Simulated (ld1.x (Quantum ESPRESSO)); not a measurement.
# Pseudopotential generation for promethium: TM, PBEsol

Task: generate the file, and judge it by its errors in other configurations, its logarithmic derivatives, its ghosts and its cutoff.

The numbers are computed with ld1.x (Quantum ESPRESSO) 7.5 (PBEsol, scalar-relativistic, spin-unpolarised reference atom).

## Step 1: Starting point

Typed settings, in words:

| Property | Result |
| --- | --- |
| element | promethium (Pm, Z = 61) |
| type | norm-conserving Troullier–Martins (Kleinman–Bylander form) |
| frozen core | [Xe] |
| valence charge | 7 |
| reference configuration | 4f5 5d0 6s2 6p0 |
| partial waves | 6s (bound): rc 3.00 bohr; 6p (bound, empty): rc 4.20 bohr; 4f (bound): rc 0.95 bohr; 5d (bound, empty): rc 2.50 bohr |
| local potential | the d channel |
| core correction | Bessel-smoothed model core, default radius (core density twice the valence density) |

The nodes and maxima of the atom's own shells, from an earlier all-electron run, set the scale for the radii.

All-electron outer shells of the reference configuration (PBEsol, scalar-relativistic, ld1.x):

| shell | level (eV) | outermost node (bohr) | outermost maximum (bohr) |
| --- | --- | --- | --- |
| 5s | -41.90 | 0.70 | 1.29 |
| 5p | -22.68 | 0.75 | 1.46 |
| 6s | -3.56 | 1.73 | 3.72 |
| 4f | -2.19 | – | 0.64 |
| 5d | -1.82 | 0.86 | 2.20 |
| 6p | -1.20 | 2.09 | 4.96 |

## Step 2: The generation run

Input file Pm.in:

```
 &input
   title='Pm', zed=61., rel=1, dft='PBESOL', iswitch=3,
   config='[Xe] 4f5 5d0 6s2 6p0',
   nld=4, rlderiv=4.55, eminld=-2.0, emaxld=5.0, deld=0.02
 /
 &inputp
   pseudotype=2, tm=.true., lloc=2,
   nlcc=.true., new_core_ps=.true.,
   file_pseudopw='Pm.UPF', file_wfcaegen='ae.wfc', file_wfcncgen='nc.wfc', file_beta='beta', file_chi='chi'
 /
4
6S  1  0   2.00   0.00  3.00  3.00  0.0
6P  2  1   0.00   0.00  4.20  4.20  0.0
4F  4  3   5.00   0.00  0.95  0.95  0.0
5D  3  2   0.00   0.00  2.50  2.50  0.0
 &test
   configts(1)='4f5 5d0 6s2 6p0'
 /
```

On the command line:

```
$ ld1.x < Pm.in > Pm.out
```

Output in Pm.out (without the banner and most projector matrices):

```text
     Program LD1 v.7.5
     --------------------------- All-electron run ----------------------------

     Pm
     scalar relativistic calculation

     atomic number is 61.00
     dft =PBESOL   lsd =0 sic =0 latt =0  beta=0.20 tr2=1.0E-14
     Exchange-correlation= PBESOL
                           (   1   4  10   8   0   0   0)
     mesh =1259 r(mesh) = 100.89962 a.u. xmin = -7.00 dx = 0.01250
     1 Ry =  13.60569312 eV, c = 137.03599908

     n l     nl                  e(Ry)          e(Ha)          e(eV)
     1 0     1S 1( 2.00)     -3307.7980     -1653.8990    -45004.8849
     2 0     2S 1( 2.00)      -537.8279      -268.9140     -7317.5214
     2 1     2P 1( 6.00)      -480.3455      -240.1727     -6535.4329
     3 0     3S 1( 2.00)      -117.2656       -58.6328     -1595.4799
     3 1     3P 1( 6.00)       -99.2193       -49.6096     -1349.9467
     4 0     4S 1( 2.00)       -23.2987       -11.6493      -316.9948
     4 1     4P 1( 6.00)       -17.3763        -8.6882      -236.4169
     3 2     3D 1(10.00)       -74.4760       -37.2380     -1013.2979
     5 0     5S 1( 2.00)        -3.0796        -1.5398       -41.8998
     5 1     5P 1( 6.00)        -1.6672        -0.8336       -22.6827
     4 2     4D 1(10.00)        -9.0146        -4.5073      -122.6504
     4 3     4F 1( 5.00)        -0.1609        -0.0804        -2.1889
     5 2     5D 1( 0.00)        -0.1337        -0.0668        -1.8190
     6 0     6S 1( 2.00)        -0.2617        -0.1308        -3.5602
     6 1     6P 1( 0.00)        -0.0885        -0.0442        -1.2039

     final scf error:  3.7E-15 reached in  30 iterations

     Etot =  -20033.942865 Ry,  -10016.971433 Ha, -272575.678671 eV

     Ekin =   21368.025949 Ry,   10684.012974 Ha,  290726.803703 eV
     Encl =  -48721.619738 Ry,  -24360.809869 Ha, -662891.406605 eV
     Eh   =    7769.673259 Ry,    3884.836630 Ha,  105711.790028 eV
     Exc  =    -450.022336 Ry,    -225.011168 Ha,   -6122.865797 eV

     normalization and overlap integrals

     s(1S/1S) =  1.000000  <r> =   0.0232  <r2> =    0.0007  r(max) =   0.0148
     s(2S/2S) =  1.000000  <r> =   0.0990  <r2> =    0.0116  r(max) =   0.0843
     s(2P/2P) =  1.000000  <r> =   0.0871  <r2> =    0.0093  r(max) =   0.0673
     s(3S/3S) =  1.000000  <r> =   0.2606  <r2> =    0.0776  r(max) =   0.2379
     s(3P/3P) =  1.000000  <r> =   0.2589  <r2> =    0.0777  r(max) =   0.2350
     s(4S/4S) =  1.000000  <r> =   0.5930  <r2> =    0.3969  r(max) =   0.5497
     s(4P/4P) =  1.000000  <r> =   0.6280  <r2> =    0.4485  r(max) =   0.5779
     s(3D/3D) =  1.000000  <r> =   0.2363  <r2> =    0.0657  r(max) =   0.1924
     s(5S/5S) =  1.000000  <r> =   1.4399  <r2> =    2.3337  r(max) =   1.2861
     s(5P/5P) =  1.000000  <r> =   1.6938  <r2> =    3.2656  r(max) =   1.4574
     s(4D/4D) =  1.000000  <r> =   0.6885  <r2> =    0.5502  r(max) =   0.6000
     s(4F/4F) =  1.000000  <r> =   1.0681  <r2> =    1.6274  r(max) =   0.6387
     s(5D/5D) =  1.000000  <r> =   3.3122  <r2> =   13.7275  r(max) =   2.2015
     s(6S/6S) =  1.000000  <r> =   4.3556  <r2> =   21.5269  r(max) =   3.7215
     s(6P/6P) =  1.000000  <r> =   6.0311  <r2> =   41.8377  r(max) =   4.9611

     ------------------------ End of All-electron run ------------------------

     --------------------- Generating NC pseudopotential ---------------------

      Generating local pot.: lloc=2, matching radius rcloc =   2.5000

      Computing core charge for nlcc:

       r > 2.62 : true rho core
      Core charge pseudized with two Bessel functions
      Integrated core pseudo-charge :   8.51

      Wfc   6S  rcut= 2.972  Using Troullier-Martins method

      Wfc   6P  rcut= 4.217  Using Troullier-Martins method

      Wfc   4F  rcut= 0.941  Using Troullier-Martins method

     ------------------- End of pseudopotential generation -------------------

     [... the all-electron block is printed once more ...]


     Computing logarithmic derivative in   4.57403
     Computing logarithmic derivative in   4.57403
     Computing the partial wave expansion
     R is outside the sphere for l=    0 j= 0.00
     R is outside the sphere for l=    1 j= 0.00
       no projector for channel:   2
     R is outside the sphere for l=    3 j= 0.00

     ---------------------- Testing the pseudopotential ----------------------

     Pm
     scalar relativistic calculation

     atomic number is 61.00   valence charge is  7.00
     dft =PBESOL   lsd =0 sic =0 latt =0  beta=0.20 tr2=1.0E-14
     mesh =1259 r(mesh) = 100.89962 xmin = -7.00 dx = 0.01250

     n l     nl             e AE (Ry)        e PS (Ry)    De AE-PS (Ry)
     4 3     4F   1( 5.00)       -0.16088       -0.16068       -0.00020
     3 2     5D   1( 0.00)       -0.13369       -0.13369       -0.00000
     1 0     6S   1( 2.00)       -0.26167       -0.26167       -0.00000
     2 1     6P   1( 0.00)       -0.08849       -0.08849       -0.00000

     eps = 3.3E-15  iter = 10

     Etot =  -20033.942865 Ry,  -10016.971433 Ha, -272575.678671 eV
     Etotps =   -36.507516 Ry,     -18.253758 Ha,    -496.710066 eV

     Ekin =     135.014963 Ry,      67.507482 Ha,    1836.972158 eV
     Encl =     -72.905641 Ry,     -36.452821 Ha,    -991.931780 eV
     Ehrt =      28.334511 Ry,      14.167256 Ha,     385.510665 eV
     Ecxc =     -17.218462 Ry,      -8.609231 Ha,    -234.269116 eV
     (Ecc =      -7.973239 Ry,      -3.986620 Ha,    -108.481445 eV)
     Epseu=    -109.732888 Ry,     -54.866444 Ha,   -1492.991994 eV

     ---------------------- End of pseudopotential test ----------------------
```

It took 1.8 s on 1 thread of Neoverse-V2, shared host. This counts the later configuration tests of the new file too.

All-electron and pseudo partial waves u(r) = r·R(r), from the program's wave files:

| r (bohr) | 6s AE | 6s PS | 5d AE | 5d PS |
| --- | --- | --- | --- | --- |
| 0.210 | -0.0999 | 0.0216 | 0.1050 | 0.0033 |
| 0.420 | 0.1417 | 0.0429 | -0.1941 | 0.0249 |
| 0.630 | 0.0544 | 0.0639 | -0.1959 | 0.0762 |
| 0.840 | -0.1428 | 0.0844 | -0.0176 | 0.1575 |
| 1.050 | -0.2416 | 0.1050 | 0.1778 | 0.2579 |
| 1.260 | -0.2293 | 0.1264 | 0.3342 | 0.3601 |
| 1.470 | -0.1464 | 0.1504 | 0.4433 | 0.4477 |
| 1.680 | -0.0317 | 0.1795 | 0.5116 | 0.5110 |
| 1.890 | 0.0887 | 0.2162 | 0.5490 | 0.5484 |
| 2.100 | 0.2001 | 0.2626 | 0.5642 | 0.5641 |
| 2.310 | 0.2957 | 0.3181 | 0.5643 | 0.5643 |
| 2.520 | 0.3735 | 0.3781 | 0.5546 | 0.5546 |
| 2.730 | 0.4339 | 0.4342 | 0.5389 | 0.5389 |
| 2.940 | 0.4787 | 0.4787 | 0.5198 | 0.5198 |
| 3.150 | 0.5100 | 0.5100 | 0.4989 | 0.4989 |
| 3.360 | 0.5299 | 0.5299 | 0.4773 | 0.4773 |
| 3.570 | 0.5399 | 0.5399 | 0.4554 | 0.4554 |
| 3.780 | 0.5417 | 0.5417 | 0.4334 | 0.4334 |
| 3.990 | 0.5366 | 0.5366 | 0.4115 | 0.4115 |
| 4.200 | 0.5260 | 0.5260 | 0.3898 | 0.3898 |
| 4.410 | 0.5108 | 0.5108 | 0.3685 | 0.3685 |
| 4.620 | 0.4922 | 0.4922 | 0.3476 | 0.3476 |
| 4.830 | 0.4710 | 0.4710 | 0.3272 | 0.3272 |
| 5.040 | 0.4478 | 0.4478 | 0.3073 | 0.3073 |
| 5.250 | 0.4234 | 0.4234 | 0.2881 | 0.2881 |
| 5.460 | 0.3984 | 0.3984 | 0.2695 | 0.2695 |

## Step 3: Configuration tests

Input file Pm.test.in:

```
 &input
   title='Pm', zed=61., rel=1, dft='PBESOL', iswitch=2,
   config='[Xe] 4f5 5d0 6s2 6p0'
 /
 &test
   file_pseudo='Pm.UPF', nconf=8,
   configts(1)='4f5 5d0 6s2 6p0',
   configts(2)='4f5 5d0 6s1 6p0',
   configts(3)='4f5 5d0 6s0 6p0',
   configts(4)='4f4 5d0 6s0 6p0',
   configts(5)='4f5 5d0 6s0 6p1',
   configts(6)='4f4 5d0 6s2 6p0',
   configts(7)='4f5 5d0 6s1.5 6p0',
   configts(8)='4f5 5d0 6s0 6p2'
 /
```

On the command line:

```
$ ld1.x < Pm.test.in > Pm.test.out
```

Pm.test.out, the pseudopotential blocks, each with the warnings that came before it:

```text
     ---------------------- Testing the pseudopotential ----------------------

     Pm
     scalar relativistic calculation

     atomic number is 61.00   valence charge is  7.00
     dft =PBESOL   lsd =0 sic =0 latt =0  beta=0.20 tr2=1.0E-14
     mesh =1259 r(mesh) = 100.89962 xmin = -7.00 dx = 0.01250

     n l     nl             e AE (Ry)        e PS (Ry)    De AE-PS (Ry)
     4 3     4F   1( 5.00)       -0.16088       -0.16068       -0.00020
     3 2     5D   1( 0.00)       -0.13369       -0.13369       -0.00000
     1 0     6S   1( 2.00)       -0.26167       -0.26167       -0.00000
     2 1     6P   1( 0.00)       -0.08849       -0.08849       -0.00000

     eps = 3.6E-15  iter =  9

     Etot =  -20033.942866 Ry,  -10016.971433 Ha, -272575.678672 eV
     Etotps =   -36.507516 Ry,     -18.253758 Ha,    -496.710061 eV

     Ekin =     135.014964 Ry,      67.507482 Ha,    1836.972170 eV
     Encl =     -72.905641 Ry,     -36.452821 Ha,    -991.931779 eV
     Ehrt =      28.334511 Ry,      14.167256 Ha,     385.510665 eV
     Ecxc =     -17.218462 Ry,      -8.609231 Ha,    -234.269116 eV
     (Ecc =      -7.973239 Ry,      -3.986620 Ha,    -108.481445 eV)
     Epseu=    -109.732888 Ry,     -54.866444 Ha,   -1492.992001 eV

     ---------------------- End of pseudopotential test ----------------------

     Warning: n=2, l=1 expected 0 nodes, found 1
     ---------------------- Testing the pseudopotential ----------------------

     Pm
     [...]
     n l     nl             e AE (Ry)        e PS (Ry)    De AE-PS (Ry)
     4 3     4F   1( 5.00)       -0.60282       -0.60336        0.00054
     3 2     5D   1( 0.00)       -0.53494       -0.53743        0.00249
     1 0     6S   1( 1.00)       -0.61061       -0.61228        0.00167
     2 1     6P   1( 0.00)       -0.38535       -0.38535        0.00000

     eps = 3.4E-15  iter = 10

     Etot =  -20033.509903 Ry,  -10016.754951 Ha, -272569.787911 eV
     Etotps =   -36.073792 Ry,     -18.036896 Ha,    -490.808942 eV
     dEtot_ae =       0.432963 Ry
     dEtot_ps =       0.433724 Ry,   Delta E=      -0.000761 Ry

     [...]
     ---------------------- End of pseudopotential test ----------------------

     ---------------------- Testing the pseudopotential ----------------------

     Pm
     [...]
     n l     nl             e AE (Ry)        e PS (Ry)    De AE-PS (Ry)
     4 3     4F   1( 5.00)       -1.11842       -1.12582        0.00740  !
     3 2     5D   1( 0.00)       -0.99548       -1.00712        0.01163  !
     1 0     6S   1( 0.00)       -0.98657       -0.99580        0.00923  !
     2 1     6P   1( 0.00)       -0.70339       -0.70339        0.00000

     eps = 9.1E-17  iter =  7

     Etot =  -20032.713119 Ry,  -10016.356560 Ha, -272558.947124 eV
     Etotps =   -35.272239 Ry,     -17.636120 Ha,    -479.903266 eV
     dEtot_ae =       1.229746 Ry
     dEtot_ps =       1.235277 Ry,   Delta E=      -0.005531 Ry

     [...]
     ---------------------- End of pseudopotential test ----------------------

     Warning: n=1, l=0 expected 0 nodes, found 1
     Warning: n=4, l=3 expected 0 nodes, found 1
     ---------------------- Testing the pseudopotential ----------------------

     Pm
     [...]
     n l     nl             e AE (Ry)        e PS (Ry)    De AE-PS (Ry)
     4 3     4F   1( 4.00)       -2.33017       -2.59548        0.26532  !
     3 2     5D   1( 0.00)       -1.78275       -1.87450        0.09175  !
     1 0     6S   1( 0.00)       -1.57768       -1.99353        0.41586  !
     2 1     6P   1( 0.00)       -1.21223       -1.21223        0.00000

     eps = 2.2E-16  iter =  7

     Etot =  -20031.005277 Ry,  -10015.502639 Ha, -272535.710750 eV
     Etotps =   -33.442878 Ry,     -16.721439 Ha,    -455.013537 eV
     dEtot_ae =       2.937588 Ry
     dEtot_ps =       3.064638 Ry,   Delta E=      -0.127050 Ry

     [...]
     ---------------------- End of pseudopotential test ----------------------

     BEWARE! Errors in PS-KS equations
     Warning: n=3, l=2 expected 0 nodes, found 1
     ---------------------- Testing the pseudopotential ----------------------

     Pm
     [...]
     n l     nl             e AE (Ry)        e PS (Ry)    De AE-PS (Ry)
     4 3     4F   1( 5.00)       -0.68911       -0.79120        0.10209  !
     3 2     5D   1( 0.00)       -0.59995       -0.59995        0.00000
     1 0     6S   1( 0.00)       -0.65690       -0.65690        0.00000
     2 1     6P   1( 1.00)       -0.43357       -0.43357        0.00000

     eps = 3.2E-24  iter =  6

     Etot =  -20033.285765 Ry,  -10016.642882 Ha, -272566.738362 eV
     Etotps =   -12.362802 Ry,      -6.181401 Ha,    -168.204485 eV
     dEtot_ae =       0.657101 Ry
     dEtot_ps =      24.144715 Ry,   Delta E=     -23.487614 Ry

     [...]
     ---------------------- End of pseudopotential test ----------------------

     BEWARE! Errors in PS-KS equations
     ---------------------- Testing the pseudopotential ----------------------

     Pm
     [...]
     n l     nl             e AE (Ry)        e PS (Ry)    De AE-PS (Ry)
     4 3     4F   1( 4.00)       -1.17475       -1.46756        0.29281  !
     3 2     5D   1( 0.00)       -0.74022       -0.74022        0.00000
     1 0     6S   1( 2.00)       -0.72467       -0.84244        0.11777  !
     2 1     6P   1( 0.00)       -0.46064       -0.46064        0.00000

     eps = 9.3E-18  iter = 12

     Etot =  -20033.298064 Ry,  -10016.649032 Ha, -272566.905707 eV
     Etotps =   -15.528370 Ry,      -7.764185 Ha,    -211.274235 eV
     dEtot_ae =       0.644801 Ry
     dEtot_ps =      20.979146 Ry,   Delta E=     -20.334345 Ry

     [...]
     ---------------------- End of pseudopotential test ----------------------

     ---------------------- Testing the pseudopotential ----------------------

     Pm
     [...]
     n l     nl             e AE (Ry)        e PS (Ry)    De AE-PS (Ry)
     4 3     4F   1( 5.00)       -0.37154       -0.37123       -0.00031
     3 2     5D   1( 0.00)       -0.32569       -0.32640        0.00071
     1 0     6S   1( 1.50)       -0.43165       -0.43211        0.00046
     2 1     6P   1( 0.00)       -0.23193       -0.23193        0.00000

     eps = 1.9E-15  iter = 14

     Etot =  -20033.770086 Ry,  -10016.885043 Ha, -272573.327891 eV
     Etotps =   -36.334568 Ry,     -18.167284 Ha,    -494.356980 eV
     dEtot_ae =       0.172779 Ry
     dEtot_ps =       0.172948 Ry,   Delta E=      -0.000169 Ry

     [...]
     ---------------------- End of pseudopotential test ----------------------

     BEWARE! Errors in PS-KS equations
     ---------------------- Testing the pseudopotential ----------------------

     Pm
     [...]
     n l     nl             e AE (Ry)        e PS (Ry)    De AE-PS (Ry)
     4 3     4F   1( 5.00)       -0.33564       -0.00091       -0.33473  !
     3 2     5D   1( 0.00)       -0.26439       -0.26439        0.00000
     1 0     6S   1( 0.00)       -0.35248       -0.35248        0.00000
     2 1     6P   1( 2.00)       -0.16416       -0.16416        0.00000

     eps = 3.3E-18  iter = 40

     Etot =  -20033.581779 Ry,  -10016.790890 Ha, -272570.765842 eV
     Etotps =    -8.306127 Ry,      -4.153064 Ha,    -113.010615 eV
     dEtot_ae =       0.361086 Ry
     dEtot_ps =      28.201389 Ry,   Delta E=     -27.840303 Ry

     [...]
     ---------------------- End of pseudopotential test ----------------------
```

3 tests gave no usable energy difference (4f5 5d0 6s0 6p1; 4f4 5d0 6s2 6p0; 4f5 5d0 6s0 6p2).

The tests as a table, with energies relative to 4f5 5d0 6s2 6p0. A star marks tests that logged a warning.

```tsv
valence configuration	charge	ΔE all-electron (eV)	error AE − PS (meV)
4f5 5d0 6s1 6p0 *	+1	5.891	-10
4f5 5d0 6s0 6p0	+2	16.732	-75
4f4 5d0 6s0 6p0 *	+3	39.968	-1729
4f5 5d0 6s1.5 6p0	+0.5	2.351	-2.3
```

## Step 4: Logarithmic derivatives

Taken from the files of the generation run. The phase is arctan(r·u′/u) with u = r·R, unwrapped, with energies in Ry. A pole is an energy at which the radial function vanishes at the test radius. The pseudo phase is shifted by a multiple of π to meet the all-electron one at the reference energy. Levels narrower than the energy grid can be missing from the poles. The last column is the largest difference on the grid between −1 and +1 Ry.

| channel | radius (bohr) | reference (Ry) | poles AE | poles PS | window around the reference with phases within 0.05 rad (Ry) | largest difference near zero (rad) |
| --- | --- | --- | --- | --- | --- | --- |
| s | 4.57 | -0.26 | 0.25, 3.03 | -1.49, 0.25, 2.46 | -1.5 to 1.0 | 0.020 |
| p | 4.57 | -0.09 | -1.67, 0.81, 3.79 | -0.17, 0.85, 3.41 | -0.2 to 1.8 | 3.133 |
| d | 4.57 | -0.13 | 0.02, 1.93 | 0.02, 1.91 | below 3.0 | 0.016 |
| f | 4.57 | -0.16 | -0.15, 1.44, 3.74 | -0.15, 1.48, 4.04 | below 2.0 | 0.048 |

Phases (rad) along the scan:

| E (Ry) | p AE | p PS | s AE | s PS |
| --- | --- | --- | --- | --- |
| -2.00 | 1.399 | 1.403 | 1.396 | 4.537 |
| -1.52 | -1.754 | 1.373 | 1.360 | 4.484 |
| -1.04 | -1.815 | 1.320 | 1.284 | 1.286 |
| -0.56 | -1.944 | 1.186 | 0.967 | 0.968 |
| -0.08 | -2.833 | -2.833 | -1.310 | -1.310 |
| 0.40 | -4.522 | -4.505 | -1.628 | -1.630 |
| 0.88 | -4.732 | -4.721 | -1.800 | -1.820 |
| 1.36 | -4.857 | -4.848 | -2.532 | -3.166 |
| 1.84 | -5.149 | -5.190 | -4.393 | -4.531 |
| 2.32 | -7.266 | -7.462 | -4.609 | -4.686 |
| 2.80 | -7.701 | -7.754 | -4.687 | -4.781 |
| 3.28 | -7.799 | -7.838 | -4.738 | -4.992 |
| 3.76 | -7.851 | -7.895 | -4.790 | -7.430 |
| 4.24 | -7.895 | -7.965 | -4.874 | -7.750 |
| 4.72 | -7.947 | -8.156 | -5.194 | -7.821 |

## Step 5: Cutoff and ghost test in a Bessel basis

A separate test, outside the generator: the pseudo-atom's Hamiltonian at the reference potential is diagonalised in spherical Bessel functions j_l(qr) that vanish at 20 bohr, with q² up to the cutoff.

All-electron valence levels (Ry): 6s -0.2617, 6p -0.0885, 4f -0.1609, 5d -0.1337. The lowest levels of each channel (Ry) by cutoff; the last column sums, over occupied levels, occupation times the distance from the level at 400 Ry. A positive value at high cutoff is not a bound level.

| cutoff (Ry) | s #1 | s #2 | p #1 | p #2 | f #1 | d #1 | Σ f·Δε (mRy) |
| --- | --- | --- | --- | --- | --- | --- | --- |
| 8 | -1.4109 | -0.2609 | -0.0884 | -0.0491 | 0.0922 | -0.1118 | 1266.0 |
| 25 | -1.4885 | -0.2616 | -0.1759 | -0.0884 | 0.0922 | -0.1337 | 1264.5 |
| 50 | -1.4887 | -0.2617 | -0.1760 | -0.0884 | 0.0922 | -0.1337 | 1264.4 |
| 100 | -1.4887 | -0.2617 | -0.1760 | -0.0884 | 0.0922 | -0.1337 | 1264.3 |
| 180 | -1.4887 | -0.2617 | -0.1760 | -0.0884 | 0.0919 | -0.1337 | 1262.7 |
| 400 | -1.4887 | -0.2617 | -0.1760 | -0.0884 | -0.1606 | -0.1337 | 0.0 |

The sum stays within 10 mRy only somewhere over 300 Ry and within 1 mRy only somewhere over 300 Ry. The sum leaves out empty levels, which can need more. Ghost test: ghost states, bound below the all-electron valence or empty levels of the same l: s at -20.3 eV, p at -2.39 eV.

## Step 6: What came out

| quantity | value |
| --- | --- |
| cutoffs for 10 and 1 mRy, occupied levels | over 300 Ry and over 300 Ry |
| bound ghosts | s at -20.25 eV, p at -2.39 eV |
| largest test error (AE − PS) | -1729 meV, for 4f4 5d0 6s0 6p0 (one of 5 tests with a warning) (3 tests unsolved) |
| largest phase difference near zero energy, channels read | 3.133 rad |

What this shows: It has a bound ghost (s, p), a state that the atom doesn't have, and that rules the file out. By total energies transferability is poor: the largest error is 1729 meV on 40.0 eV, for 4f4 5d0 6s0 6p0. Of the tests 3 gave no usable energy difference, which is a warning in itself. By its cutoff, over 300 Ry for the looser tolerance, it is very hard. The slowest occupied level is 4f: taken alone it needs over 300 Ry to come within 1 mRy, against 8 Ry for 6s. Of the channels read, p scatters worst near zero energy, by up to 3.13 rad. A step near π is an extra or missing state, not a misfit of shape. The pseudo curves have poles with no partner nearby in the atom's: s at -1.49 Ry, p at -0.17 Ry.
